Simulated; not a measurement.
**CaI2: the cell at several levels of theory**

Cell and atoms of CaI2 built on the CdI2 prototype are relaxed in turn with PBE-D3(BJ), r2SCAN+rVV10 and PBE-D4.

Program: an electronic-structure code. PAW datasets, plane waves, zero pressure. (Simulation; spin polarisation is off.)

## 1. The system as given

The symmetry is P-3m1 (No. 164, trigonal); conventional cell a = 4.559 Å, c = 6.742 Å, 40.45 Å³ an atom. Around Ca lie 6 I at 3.22 Å; around I lie 3 Ca at 3.22 Å.

Coordinates:

```
Ca I
1.0
     4.55911    0.00000    0.00000
    -2.27956    3.94831    0.00000
     0.00000    0.00000    6.74158
Ca I
1 2
Cartesian
  0.0000 0.0000 0.0000
  0.0000 2.6322 1.8525
  2.2796 1.3161 4.8890
```

## 2. Relaxing with PBE-D3(BJ)

File input.yaml:

```yaml
crystal:
  lattice:
    - [4.55911164, 0.0, 0.0]
    - [-2.27955582, 3.9483064989, 0.0]
    - [0.0, 0.0, 6.741580868]
  atoms:
    - { symbol: Ca, position: [0.0, 0.0, 0.0] }
    - { symbol: I, position: [0.3333333333, 0.6666666667, 0.2747931784] }
    - { symbol: I, position: [0.6666666667, 0.3333333333, 0.7252068216] }
kpoints:
  mp_grid: { grid: [6, 6, 4] }
hamiltonian:
  xc: pbe
  dispersion: d3bj
scf:
  occupations: { method: fermi_dirac, width: 0.02 }
relax:
  f_tol: 0.005
  cell: {}
output:
  write_density: true
  write_potential: true
  elf: true
  volumetric_format: npy
```

On the command line:

```bash
> dft run input.yaml --threads 2 --pin off --max-ram 2211MiB --backend cpu --events-out ev --progress --plain --runs-dir out
```

Output:

```text
Warning: RAYON_NUM_THREADS=2 ignored (pool sized by the plan → 2); use --threads N
Engine: dft, aarch64-unknown-linux-gnu
Pseudopotentials: kind: paw
Pseudopotential: Ca, paw, valence charge 10, recommended cutoff 420 eV (normal), Ca.paw
Pseudopotential: I, paw, valence charge 17, recommended cutoff 420 eV (normal), I.paw
Functional definition: PBE
  parameter kappa = 0.804
  parameter beta = 0.06672455060314922
  exchange = pbe_x(kappa = kappa, mu = beta*pi^2/3)
  correlation = pbe_c(beta = beta)
Crystal: 3 atoms, lattice volume = 121.354 Å³
Basis set: ecut = 420 eV, 2405 PW (Γ), exchange–correlation on 64×64×96 points (8 copies of the dense FFT grid, shifted against one another)
Bands: 27, of which v1, the nominal top of the filled ones, is band 22 counted from 1 (21 counted from 0)
Symmetry: 12 space group operations
Space group: P-3m1 (ITA 164), of the structure as read, at distance tolerance 5.0e-5 Å
k-points: 24 of 144
Non-local potential: Ca, projectors of the file, l = 0: 3, l = 1: 2, l = 2: 2
Non-local potential: I, projectors of the file, l = 0: 2, l = 1: 2, l = 2: 2, l = 3: 2
PAW form: soft (Blöchl's): semilocal exchange-correlation on the pseudo side does not see the compensation charge
PAW one-centre angular grid: Ca, 110 points (default); XC on 64 Gauss nodes
PAW one-centre angular grid: I, 590 points (default); XC on 64 Gauss nodes
Initial density: superposition of atomic densities (neutral atoms: chi_scale 0, normalization atom), corrected by the library's trained network
Initial wavefunctions: pseudopotential atomic-orbital guess
Functional: x = pbe(κ = 0.804, μ = 0.2195149727645171), c = pbe(β = 0.06672455060314922)
SCF iter   1: F=—  HF=-16848.360837 eV  |F-HF|=—  |Δ(HF+E_count)|=         —  Δρ=6.22e-4  dr2=1.36e-3  ethr=1.77e-3  ⟨swp⟩=10.0  Hψ=3966  notcnv=0
preconditioner: auto → Resta (q_TF=auto, 2.304 Å⁻¹)  ε∞=3.5  [insulator: Δε(μ)=3.219 eV  Ē_g=8.540 eV  σ=0.020 eV  W_gap=1.00  n_scr=22 (ndim 8)  ℏωp=13.5 eV  f_vac=0.077  D(μ)=0.00/eV (n_scr^D=0)  ε∞_Penn≈3.5]
SCF iter   2: F=—  HF=-16848.361475 eV  |F-HF|=—  |Δ(HF+E_count)|=   6.38e-4  Δρ=5.16e-4  dr2=8.75e-4  ethr=3.08e-6  ⟨swp⟩=2.7  Hψ=1493  notcnv=0  defer=24
SCF iter   3: F=—  HF=-16848.361331 eV  |F-HF|=—  |Δ(HF+E_count)|=   1.44e-4  Δρ=3.37e-4  dr2=3.17e-4  ethr=1.99e-6  ⟨swp⟩=1.9  Hψ=672  notcnv=0  defer=24
SCF iter   4: F=—  HF=-16848.361289 eV  |F-HF|=—  |Δ(HF+E_count)|=   4.21e-5  Δρ=1.93e-4  dr2=4.83e-5  ethr=7.20e-7  ⟨swp⟩=2.0  Hψ=766  notcnv=0  defer=24
SCF iter   5: F=—  HF=-16848.361364 eV  |F-HF|=—  |Δ(HF+E_count)|=   7.47e-5  Δρ=1.29e-4  dr2=5.87e-5  ethr=1.10e-7  ⟨swp⟩=2.0  Hψ=1172  notcnv=0  defer=24
SCF iter   6: F=—  HF=-16848.361383 eV  |F-HF|=—  |Δ(HF+E_count)|=   1.93e-5  Δρ=1.23e-4  dr2=6.82e-5  ethr=1.10e-7  ⟨swp⟩=2.0  Hψ=686  notcnv=0  defer=24
SCF iter   7: F=—  HF=-16848.361370 eV  |F-HF|=—  |Δ(HF+E_count)|=   1.30e-5  Δρ=7.78e-5  dr2=2.76e-5  ethr=1.10e-7  ⟨swp⟩=2.0  Hψ=688  notcnv=0  defer=24
SCF iter   8: F=—  HF=-16848.361362 eV  |F-HF|=—  |Δ(HF+E_count)|=   8.46e-6  Δρ=1.34e-5  dr2=7.69e-7  ethr=6.27e-8  ⟨swp⟩=2.0  Hψ=767  notcnv=0  defer=24
SCF iter   9: F=-16848.361361 eV  HF=-16848.361362 eV  |F-HF|=2.78e-8  |Δ(HF+E_count)|=   1.77e-7  Δρ=2.97e-6  dr2=3.03e-8  ethr=2.27e-10  ⟨swp⟩=7.2  Hψ=4220  notcnv=0
SCF 1 converged in 9 iterations: F = -16848.361361 eV  dr2 = 3.03e-8
relax step   1: F+E_penalty+E_count = -16848.36136149 eV  Δ(F+E_penalty+E_count) = +0.000e0 eV  max|allowed force component| = 5.541e-1 eV/Å  Δτ_max = 0.0000 Å  P = -1.742 GPa  Ω = 121.354 Å³  (9 SCF iters, dr2 threshold 1.00e-7 eV, accepted)
Crystal: 3 atoms, lattice volume = 118.204 Å³
Basis set: ecut = 420 eV, 2309 PW (Γ), exchange–correlation on 64×64×96 points (8 copies of the dense FFT grid, shifted against one another)
Initial density: handed on by an earlier stage of this run
Initial wavefunctions: those handed on with the density
iter 1 solved again at ethr=7.28e-5 eV; its pass at ethr=3.10e-3 eV (dr2=3.21e-2 eV) is discarded
SCF iter   1: F=—  HF=-16848.455703 eV  |F-HF|=—  |Δ(HF+E_count)|=         —  Δρ=5.25e-3  dr2=3.21e-2  ethr=7.28e-5  ⟨swp⟩=2.0  Hψ=3718  notcnv=0
preconditioner: auto → Resta (q_TF=auto, 2.314 Å⁻¹)  ε∞=3.5  [insulator: Δε(μ)=3.225 eV  Ē_g=8.671 eV  σ=0.020 eV  W_gap=1.00  n_scr=22 (ndim 8)  ℏωp=13.7 eV  f_vac=0.094  D(μ)=0.00/eV (n_scr^D=0)  ε∞_Penn≈3.5]
SCF iter   2: F=—  HF=-16848.447189 eV  |F-HF|=—  |Δ(HF+E_count)|=   8.51e-3  Δρ=2.63e-3  dr2=7.13e-3  ethr=7.28e-5  ⟨swp⟩=3.3  Hψ=990  notcnv=0
SCF iter   3: F=—  HF=-16848.445240 eV  |F-HF|=—  |Δ(HF+E_count)|=   1.95e-3  Δρ=3.73e-4  dr2=2.62e-4  ethr=1.62e-5  ⟨swp⟩=2.9  Hψ=1019  notcnv=0
SCF iter   4: F=—  HF=-16848.445262 eV  |F-HF|=—  |Δ(HF+E_count)|=   2.16e-5  Δρ=1.17e-4  dr2=2.59e-5  ethr=5.94e-7  ⟨swp⟩=2.0  Hψ=860  notcnv=0
SCF iter   5: F=—  HF=-16848.445275 eV  |F-HF|=—  |Δ(HF+E_count)|=   1.38e-5  Δρ=3.59e-5  dr2=1.82e-6  ethr=5.89e-8  ⟨swp⟩=2.0  Hψ=855  notcnv=0
SCF iter   6: F=-16848.445277 eV  HF=-16848.445277 eV  |F-HF|=1.73e-7  |Δ(HF+E_count)|=   1.40e-6  Δρ=1.12e-5  dr2=1.80e-7  ethr=6.82e-10  ⟨swp⟩=9.9  Hψ=4451  notcnv=0
SCF 2 converged in 6 iterations: F = -16848.445277 eV  dr2 = 1.80e-7
relax step   2: F+E_penalty+E_count = -16848.44527691 eV  Δ(F+E_penalty+E_count) = -8.392e-2 eV  max|allowed force component| = 5.659e-2 eV/Å  Δτ_max = 0.1234 Å  P = -0.011 GPa  Ω = 118.204 Å³  energy of the carried Pulay correction = +2.437e-4 eV  (6 SCF iters, dr2 threshold 3.00e-7 eV, accepted)
Crystal: 3 atoms, lattice volume = 117.926 Å³
Basis set: ecut = 420 eV, 2321 PW (Γ), exchange–correlation on 64×64×96 points (8 copies of the dense FFT grid, shifted against one another)
iter 1 solved again at ethr=1.27e-6 eV; its pass at ethr=3.10e-3 eV (dr2=5.60e-4 eV) is discarded
SCF iter   1: F=—  HF=-16848.449974 eV  |F-HF|=—  |Δ(HF+E_count)|=         —  Δρ=5.13e-4  dr2=6.28e-4  ethr=1.27e-6  ⟨swp⟩=2.0  Hψ=3983  notcnv=0
preconditioner: auto → Resta (q_TF=auto, 2.315 Å⁻¹)  ε∞=3.4  [insulator: Δε(μ)=3.333 eV  Ē_g=8.821 eV  σ=0.020 eV  W_gap=1.00  n_scr=22 (ndim 8)  ℏωp=13.7 eV  f_vac=0.094  D(μ)=0.00/eV (n_scr^D=0)  ε∞_Penn≈3.4]
SCF iter   2: F=—  HF=-16848.449873 eV  |F-HF|=—  |Δ(HF+E_count)|=   1.01e-4  Δρ=2.64e-4  dr2=6.99e-5  ethr=1.27e-6  ⟨swp⟩=2.0  Hψ=796  notcnv=0
SCF iter   3: F=—  HF=-16848.449880 eV  |F-HF|=—  |Δ(HF+E_count)|=   7.32e-6  Δρ=8.94e-5  dr2=9.82e-6  ethr=1.59e-7  ⟨swp⟩=2.0  Hψ=893  notcnv=0
SCF iter   4: F=—  HF=-16848.449887 eV  |F-HF|=—  |Δ(HF+E_count)|=   7.00e-6  Δρ=2.03e-5  dr2=8.69e-7  ethr=2.23e-8  ⟨swp⟩=2.1  Hψ=852  notcnv=0
SCF iter   5: F=-16848.449888 eV  HF=-16848.449888 eV  |F-HF|=2.66e-8  |Δ(HF+E_count)|=   5.23e-7  Δρ=4.54e-6  dr2=2.53e-8  ethr=6.82e-10  ⟨swp⟩=9.5  Hψ=4349  notcnv=0
SCF 3 converged in 5 iterations: F = -16848.449888 eV  dr2 = 2.53e-8
relax step   3: F+E_penalty+E_count = -16848.44988782 eV  Δ(F+E_penalty+E_count) = -4.611e-3 eV  max|allowed force component| = 1.680e-2 eV/Å  Δτ_max = 0.0091 Å  P = -0.052 GPa  Ω = 117.926 Å³  energy of the carried Pulay correction = +2.655e-4 eV  (5 SCF iters, dr2 threshold 3.00e-7 eV, accepted)
Crystal: 3 atoms, lattice volume = 117.302 Å³
iter 1 solved again at ethr=5.07e-6 eV; its pass at ethr=3.10e-3 eV (dr2=2.23e-3 eV) is discarded
SCF iter   1: F=—  HF=-16848.454489 eV  |F-HF|=—  |Δ(HF+E_count)|=         —  Δρ=9.50e-4  dr2=2.32e-3  ethr=5.07e-6  ⟨swp⟩=2.5  Hψ=3962  notcnv=0
preconditioner: auto → Resta (q_TF=auto, 2.317 Å⁻¹)  ε∞=3.4  [insulator: Δε(μ)=3.374 eV  Ē_g=8.826 eV  σ=0.020 eV  W_gap=1.00  n_scr=22 (ndim 8)  ℏωp=13.7 eV  f_vac=0.090  D(μ)=0.00/eV (n_scr^D=0)  ε∞_Penn≈3.4]
SCF iter   2: F=—  HF=-16848.454215 eV  |F-HF|=—  |Δ(HF+E_count)|=   2.74e-4  Δρ=4.76e-4  dr2=2.76e-4  ethr=5.07e-6  ⟨swp⟩=2.2  Hψ=912  notcnv=0
SCF iter   3: F=—  HF=-16848.454312 eV  |F-HF|=—  |Δ(HF+E_count)|=   9.72e-5  Δρ=1.73e-4  dr2=3.71e-5  ethr=6.28e-7  ⟨swp⟩=2.0  Hψ=791  notcnv=0
SCF iter   4: F=—  HF=-16848.454347 eV  |F-HF|=—  |Δ(HF+E_count)|=   3.52e-5  Δρ=2.70e-5  dr2=1.63e-6  ethr=8.42e-8  ⟨swp⟩=2.0  Hψ=900  notcnv=0
SCF iter   5: F=-16848.454349 eV  HF=-16848.454349 eV  |F-HF|=4.59e-8  |Δ(HF+E_count)|=   1.31e-6  Δρ=6.06e-6  dr2=5.70e-8  ethr=5.59e-10  ⟨swp⟩=9.8  Hψ=4426  notcnv=0
SCF 4 converged in 5 iterations: F = -16848.454349 eV  dr2 = 5.70e-8
relax step   4: F+E_penalty+E_count = -16848.45434871 eV  Δ(F+E_penalty+E_count) = -4.461e-3 eV  max|allowed force component| = 1.465e-2 eV/Å  Δτ_max = 0.0049 Å  P = +0.026 GPa  Ω = 117.302 Å³  energy of the carried Pulay correction = +3.147e-4 eV  (5 SCF iters, dr2 threshold 2.46e-7 eV, accepted)
Crystal: 3 atoms, lattice volume = 117.693 Å³
iter 1 solved again at ethr=7.50e-7 eV; its pass at ethr=3.10e-3 eV (dr2=3.30e-4 eV) is discarded
SCF iter   1: F=—  HF=-16848.454570 eV  |F-HF|=—  |Δ(HF+E_count)|=         —  Δρ=2.96e-4  dr2=3.88e-4  ethr=7.50e-7  ⟨swp⟩=2.0  Hψ=3533  notcnv=0
preconditioner: auto → Resta (q_TF=auto, 2.316 Å⁻¹)  ε∞=3.4  [insulator: Δε(μ)=3.419 eV  Ē_g=8.860 eV  σ=0.020 eV  W_gap=1.00  n_scr=22 (ndim 8)  ℏωp=13.7 eV  f_vac=0.096  D(μ)=0.00/eV (n_scr^D=0)  ε∞_Penn≈3.4]
SCF iter   2: F=—  HF=-16848.454479 eV  |F-HF|=—  |Δ(HF+E_count)|=   9.15e-5  Δρ=1.37e-4  dr2=3.03e-5  ethr=7.50e-7  ⟨swp⟩=2.0  Hψ=791  notcnv=0
SCF iter   3: F=—  HF=-16848.454469 eV  |F-HF|=—  |Δ(HF+E_count)|=   1.02e-5  Δρ=5.05e-5  dr2=2.72e-6  ethr=6.89e-8  ⟨swp⟩=2.0  Hψ=792  notcnv=0
SCF iter   4: F=—  HF=-16848.454469 eV  |F-HF|=—  |Δ(HF+E_count)|=   4.57e-8  Δρ=9.20e-6  dr2=1.89e-7  ethr=6.17e-9  ⟨swp⟩=2.1  Hψ=804  notcnv=0
SCF iter   5: F=-16848.454469 eV  HF=-16848.454469 eV  |F-HF|=2.09e-8  |Δ(HF+E_count)|=   1.42e-7  Δρ=2.83e-6  dr2=9.26e-9  ethr=3.05e-11  ⟨swp⟩=6.9  Hψ=4170  notcnv=0
SCF 5 converged in 5 iterations: F = -16848.454469 eV  dr2 = 9.26e-9
relax step   5: F+E_penalty+E_count = -16848.45446883 eV  Δ(F+E_penalty+E_count) = -1.201e-4 eV  max|allowed force component| = 4.930e-3 eV/Å  Δτ_max = 0.0055 Å  P = +0.006 GPa  Ω = 117.693 Å³  energy of the carried Pulay correction = +2.838e-4 eV  (5 SCF iters, dr2 threshold 1.34e-8 eV, accepted)
Basis set: ecut = 420 eV, 2321 PW (Γ), exchange–correlation on 60×60×96 points (8 copies of the dense FFT grid, shifted against one another)
Initial wavefunctions: pseudopotential atomic-orbital guess (no wavefunctions were taken with the density)
iter 1 solved again at ethr=2.59e-6 eV; its pass at ethr=3.10e-3 eV (dr2=1.14e-3 eV) is discarded
SCF iter   1: F=—  HF=-16848.449612 eV  |F-HF|=—  |Δ(HF+E_count)|=         —  Δρ=3.26e-4  dr2=3.27e-6  ethr=2.59e-6  ⟨swp⟩=2.8  Hψ=5379  notcnv=0
eigensolver tolerance schedule: the retry pair's looser diagonalisation over-reported the residual by 347.65 of it (diagonalisation noise at 0.41 of the residual, at the tolerance the schedule requests for it); recorded, not acted on — ethr = c·dr2/N_el stays at c = 1.0e-1
preconditioner: auto → Resta (q_TF=auto, 2.316 Å⁻¹)  ε∞=3.4  [insulator: Δε(μ)=3.410 eV  Ē_g=8.850 eV  σ=0.020 eV  W_gap=1.00  n_scr=22 (ndim 8)  ℏωp=13.7 eV  f_vac=0.094  D(μ)=0.00/eV (n_scr^D=0)  ε∞_Penn≈3.4]
SCF iter   2: F=—  HF=-16848.452959 eV  |F-HF|=—  |Δ(HF+E_count)|=   3.35e-3  Δρ=1.64e-4  dr2=7.38e-7  ethr=7.44e-9  ⟨swp⟩=2.7  Hψ=960  notcnv=0
SCF iter   3: F=—  HF=-16848.454160 eV  |F-HF|=—  |Δ(HF+E_count)|=   1.20e-3  Δρ=2.63e-5  dr2=5.01e-8  ethr=1.68e-9  ⟨swp⟩=2.0  Hψ=846  notcnv=0
SCF iter   4: F=—  HF=-16848.454192 eV  |F-HF|=—  |Δ(HF+E_count)|=   3.20e-5  Δρ=1.95e-6  dr2=5.29e-9  ethr=1.14e-10  ⟨swp⟩=2.1  Hψ=905  notcnv=0
SCF iter   5: F=—  HF=-16848.454192 eV  |F-HF|=—  |Δ(HF+E_count)|=   8.00e-8  Δρ=6.46e-7  dr2=1.13e-9  ethr=1.20e-11  ⟨swp⟩=2.0  Hψ=840  notcnv=0
SCF iter   6: F=—  HF=-16848.454192 eV  |F-HF|=—  |Δ(HF+E_count)|=   2.31e-9  Δρ=1.94e-7  dr2=7.31e-11  ethr=2.56e-12  ⟨swp⟩=2.0  Hψ=843  notcnv=0
SCF iter   7: F=-16848.454192 eV  HF=-16848.454192 eV  |F-HF|=1.46e-11  |Δ(HF+E_count)|=  1.38e-10  Δρ=4.56e-8  dr2=3.03e-12  ethr=1.00e-12  ⟨swp⟩=7.2  Hψ=3150  notcnv=0
SCF 6 converged in 7 iterations: F = -16848.454192 eV  dr2 = 3.03e-12
relax step   6: F+E_penalty+E_count = -16848.45419226 eV  Δ(F+E_penalty+E_count) = +2.766e-4 eV  max|allowed force component| = 4.907e-3 eV/Å  Δτ_max = 0.0000 Å  P = +0.005 GPa  Ω = 117.693 Å³  stress off target by 1.07e-2 GPa  SCF on the basis re-selected at this cell (its energy is not comparable with the rows above)  (7 SCF iters)
basis re-selected at this cell: Δ(F+E_penalty+E_count) = +2.766e-4 eV, ΔP = -0.001 GPa vs the last step (what re-selecting the basis moved, of the pressure what is left beyond the Pulay correction that the steps carried, after the strain that the cell walked since its last selection, with what the two solves' SCF thresholds leave and, on support functions, any second-order correction that the steps lacked; it is no measure of the basis error at this ecutwfc). The dense FFT grid was sized anew with the basis: this SCF ran on 30×30×48 points, the steps before it on 32×32×48, so part of this shift can come from that change (see relax.cell in the input reference). This SCF's stress stands 1.07e-2 GPa from its target on what of the cell is left free (relax.cell.stress_tol is 5.00e-2 GPa) and its largest allowed force component is 4.91e-3 eV/Å (relax.f_tol is 5.00e-3 eV/Å): within both
SCF converged after 7 iterations
Free energy (F): -16848.454192 eV
Harris-Foulkes:  -16848.454192 eV  (|F-HF|=1.46e-11)
Internal energy: -16848.454192 eV  (E = F + TS)
E sigma→0 (E₀):  -16848.454192 eV
Fermi energy:    6.235568 eV
--- Per-component energies (eV) ---
  E_band       = -936.771810
  E_kinetic    = 655.901259
  E_local      = -4986.115425  (includes V_loc(G=0)·N_el)
  E_nonlocal   = -117.138136
  E_hartree    = 2419.656883
  E_xc         = -393.914910
  E_vxc        = -429.094226  (∫ρ·V_xc dr)
  E_paw        = -10491.984916  (= ΣΔE_a)
  E_vpaw       = -899.639057  (= ΣTr[D̂ρ^β])
  E_aug_tail   = -0.000037  (compensation charges beyond the density's cutoff)
  E_ewald      = -3933.967594
  E_disp       = -0.891316  (pairwise vdW)
  E_smearing   = -0.000000  (= −TS)
  E_closure    = -0.000000  (closes the sum)
  Σ components = -16848.454192   (vs F -16848.454192, Δ=0.00e0)
--- Forces (eV/Å), atoms counted from 1 ---
  atom   1  Ca     0.00000000     0.00000000     0.00000000
  atom   2  I     -0.00000000     0.00000000    -0.00490690
  atom   3  I      0.00000000    -0.00000000     0.00490690
  max |Σ_I F_I| component: 8.67e-19 eV/Å
--- Stress (GPa, compression-positive) ---
        0.002690       0.000000      -0.000000
        0.000000       0.002690      -0.000000
       -0.000000      -0.000000       0.010746
  P = ⅓ Tr σ = 0.0054 GPa (0.054 kbar)
--- Band table (eV; the first three rows and the last of 24) ---
  k-point 0: bands = ["-38.9645", "-38.9645", "-38.9644", "-38.9644", "-38.9602", "-38.9602", "-38.9600", "-38.9600", "-38.9580", "-38.9579", "-35.3317", "-16.3612", "-16.3309", "-16.3309", "-7.0674", "-6.5266", "1.7410", "3.5364", "3.5364", "4.3202", "4.3202", "4.5426", "8.7691", "8.9255", "8.9255", "9.0647", "9.7120"]
  k-point 1: bands = ["-38.9645", "-38.9645", "-38.9643", "-38.9643", "-38.9602", "-38.9602", "-38.9600", "-38.9600", "-38.9580", "-38.9579", "-35.3317", "-16.3613", "-16.3309", "-16.3309", "-6.9990", "-6.6102", "2.0389", "3.5883", "3.5883", "3.9744", "4.2453", "4.2453", "8.8249", "8.8982", "8.8982", "9.5343", "10.0035"]
  k-point 2: bands = ["-38.9646", "-38.9646", "-38.9643", "-38.9643", "-38.9602", "-38.9602", "-38.9601", "-38.9601", "-38.9580", "-38.9580", "-35.3317", "-16.3614", "-16.3309", "-16.3309", "-6.8660", "-6.7583", "2.6429", "3.1523", "3.6543", "3.6543", "4.1569", "4.1569", "8.7950", "8.8712", "8.8712", "9.9428", "10.1738"]
  k-point 23: bands = ["-38.9645", "-38.9644", "-38.9643", "-38.9643", "-38.9601", "-38.9601", "-38.9601", "-38.9601", "-38.9578", "-38.9578", "-35.3290", "-16.3614", "-16.3614", "-16.3460", "-6.5419", "-6.5419", "2.3090", "2.3090", "2.5516", "2.8655", "3.7598", "3.7598", "9.2550", "9.2550", "9.3393", "10.5329", "10.5329"]
--- Relaxed structure (5 steps of the walk, 5 accepted, 1 SCFs on fresh bases) ---
  F+E_penalty+E_count = -16848.45419226 eV   max|allowed force component| = 4.907e-3 eV/Å   (the final SCF, on the basis selected at the relaxed cell)
  cell:  # Å, volume = 117.6931 Å³
    - [4.4333500580508325, 9.93171987171349e-33, -1.1368734680165555e-18]
    - [-2.2166750290254162, 3.839393774141237, 2.842183670041308e-19]
    - [-1.6811004043203778e-18, -4.852918854845918e-19, 6.914431777343048]
  atoms:
    - { symbol: Ca, position: [-2.2578224896349295e-34, -2.6586895643255397e-34, -4.288616942975872e-20] }
    - { symbol: I, position: [0.3333333333333333, 0.6666666666666666, 0.25774571612695235] }
    - { symbol: I, position: [0.6666666666666666, 0.3333333333333333, 0.7422542838730479] }
```

Run time: 25 s. Hardware: 2 threads of Arm Neoverse N1, shared host; peak memory 0.41 GiB.

Ionic steps:

```csv
step,energy change (meV/atom),largest force (eV/Å),pressure (GPa),volume (Å³/atom)
1,0.0,0.5541,-1.74,40.451
2,-28.0,0.0566,-0.01,39.401
3,-29.5,0.0168,-0.05,39.309
4,-31.0,0.0146,0.03,39.101
5,-31.0,0.0049,0.01,39.231
6,-30.9,0.0049,0.01,39.231
```

Step 6 solves the same cell on a plane-wave basis chosen anew, so the energy can jump there without a move.

The table lists every geometry solved, with passes on a fresh basis, whose energies don't compare exactly with the rows above.

|  | before | after | change |
| --- | --- | --- | --- |
| a (Å) | 4.559 | 4.433 | -2.76 % |
| c (Å) | 6.742 | 6.914 | +2.56 % |
| volume (Å³/atom) | 40.451 | 39.231 | -3.02 % |
| shortest distance (Å) | 3.219 | 3.119 | -3.10 % |
| space group | P-3m1 | P-3m1 | same |

Density in a lattice plane of the grid's cell (edges 4.43 and 6.91 Å, at 0.333 of the third edge), which holds I.

Ten even steps from '0' (0.01 e/Å³) to '9' (17.30 e/Å³):
```
0000000000000000
0000000000000000
0000000000000000
0000000002453000
0000000014996100
0000000003674100
0000000000111000
0000000000000000
0000000000000000
0000000000000000
0000000000000000
0000000000000000
0000000000000000
0000000000000000
0000000000000000
0000000000000000
0000000000000000
0000000000000000
0000000000000000
0000000000000000
```
Columns run along the first of these edges and rows up along the second, over one cell in 16 and 20 even steps from the bottom left corner. Atoms in the plane (fractional): I at (0.67, 0.74).

ELF in the same plane.

Values, 12 rows by 8 columns:
```
0.16 0.02 0.03 0.36 0.74 0.71 0.73 0.69
0.64 0.07 0.18 0.75 0.65 0.48 0.53 0.72
0.72 0.10 0.28 0.76 0.56 0.28 0.22 0.66
0.66 0.06 0.20 0.74 0.66 0.43 0.51 0.70
0.27 0.02 0.05 0.47 0.77 0.75 0.76 0.74
0.03 0.06 0.04 0.04 0.26 0.53 0.47 0.14
0.27 0.56 0.50 0.17 0.02 0.02 0.02 0.04
0.66 0.77 0.75 0.53 0.11 0.01 0.02 0.21
0.73 0.79 0.78 0.62 0.18 0.02 0.03 0.32
0.64 0.73 0.72 0.53 0.14 0.02 0.03 0.24
0.16 0.19 0.19 0.14 0.05 0.04 0.04 0.07
0.03 0.05 0.04 0.05 0.23 0.44 0.40 0.14
```
Columns run along the first of these edges and rows up along the second, over one cell in 8 and 12 even steps from the bottom left corner. Atoms in the plane (fractional): I at (0.67, 0.74).

Both are smooth fields of the valence electrons: close to the nuclei they are not physical.

Outside the cores ELF peaks at 0.80 on the I–Ca line, 1.3 Å from I; 0.80 beside I, off the lines to its neighbours, 1.4 Å from I.

[end of part 1 of 2]
